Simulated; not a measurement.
# Sr3SnO: the cost of one run

Computed with an electronic-structure code (DFT PBE, scalar-relativistic, plane waves, PAW, unless a step's input says otherwise).

**1. The system as given**

Symmetry: P4/mmm, No. 123, tetragonal system. The conventional cell has a = 6.095 Å, b = 6.095 Å, c = 3.878 Å, α = 90.00°, β = 90.00°, γ = 90.00°. Sr (site symmetry mmm) is surrounded by 2 Sr at 3.05 Å. Around Sr (site symmetry 4/mmm) lie 2 O at 1.94 Å. Sn (site symmetry 4/mmm) has 8 Sr at 3.61 Å and 2 Sn at 3.88 Å as nearest neighbours. O (site symmetry 4/mmm) is surrounded by 2 Sr at 1.94 Å.

Coordinates:

```cif
data_structure
_symmetry_space_group_name_H-M 'P 1'
_symmetry_Int_Tables_number 1
_cell_length_a 6.0946
_cell_length_b 6.0946
_cell_length_c 3.8781
_cell_angle_alpha 90.000
_cell_angle_beta 90.000
_cell_angle_gamma 90.000
_cell_volume 144.05
loop_
_atom_site_label
_atom_site_type_symbol
_atom_site_fract_x
_atom_site_fract_y
_atom_site_fract_z
_atom_site_occupancy
Sr1 Sr 0.00000 0.50000 0.00000 1
Sr2 Sr 0.50000 0.00000 0.00000 1
Sr3 Sr 0.50000 0.50000 0.00000 1
Sn1 Sn 0.00000 0.00000 0.50000 1
O1 O 0.50000 0.50000 0.50000 1
```

A structure generator made this guess: random cell by space group and Wyckoff sites (P4/mmm, No. 123). Lengths come from tabulated atomic sizes and are only a guess.

**2. A first look at the guess**

Contents of input.yaml:

```yaml
crystal:
  lattice:
    - [6.09461474, 0.0, 0.0]
    - [0.0, 6.09461474, 0.0]
    - [0.0, 0.0, 3.87808561]
  atoms:
    - { symbol: Sr, position: [0.0, 0.5, 0.0] }
    - { symbol: Sr, position: [0.5, 0.0, 0.0] }
    - { symbol: Sr, position: [0.5, 0.5, 0.0] }
    - { symbol: Sn, position: [0.0, 0.0, 0.5] }
    - { symbol: O, position: [0.5, 0.5, 0.5] }
basis:
  ecutwfc: 420
kpoints:
  mp_grid: { grid: [4, 4, 4] }
hamiltonian:
  xc: pbe
scf:
  occupations: { method: gaussian, width: 0.1 }
  lower_state_search: "off"
output:
  forces: true
  stress: true
  eigenvalues: true
```

On the command line:

```console
$ dft run input.yaml --threads 1 --pin off --max-ram 2560MiB --backend cpu --events-out ev --progress --plain --runs-dir out
```

**Question.** How long does this run take on 1 thread of Intel Xeon 6975P-C (Granite Rapids), shared host, and how much memory does it need?

About 2.6 s, with a peak of 0.46 GiB.
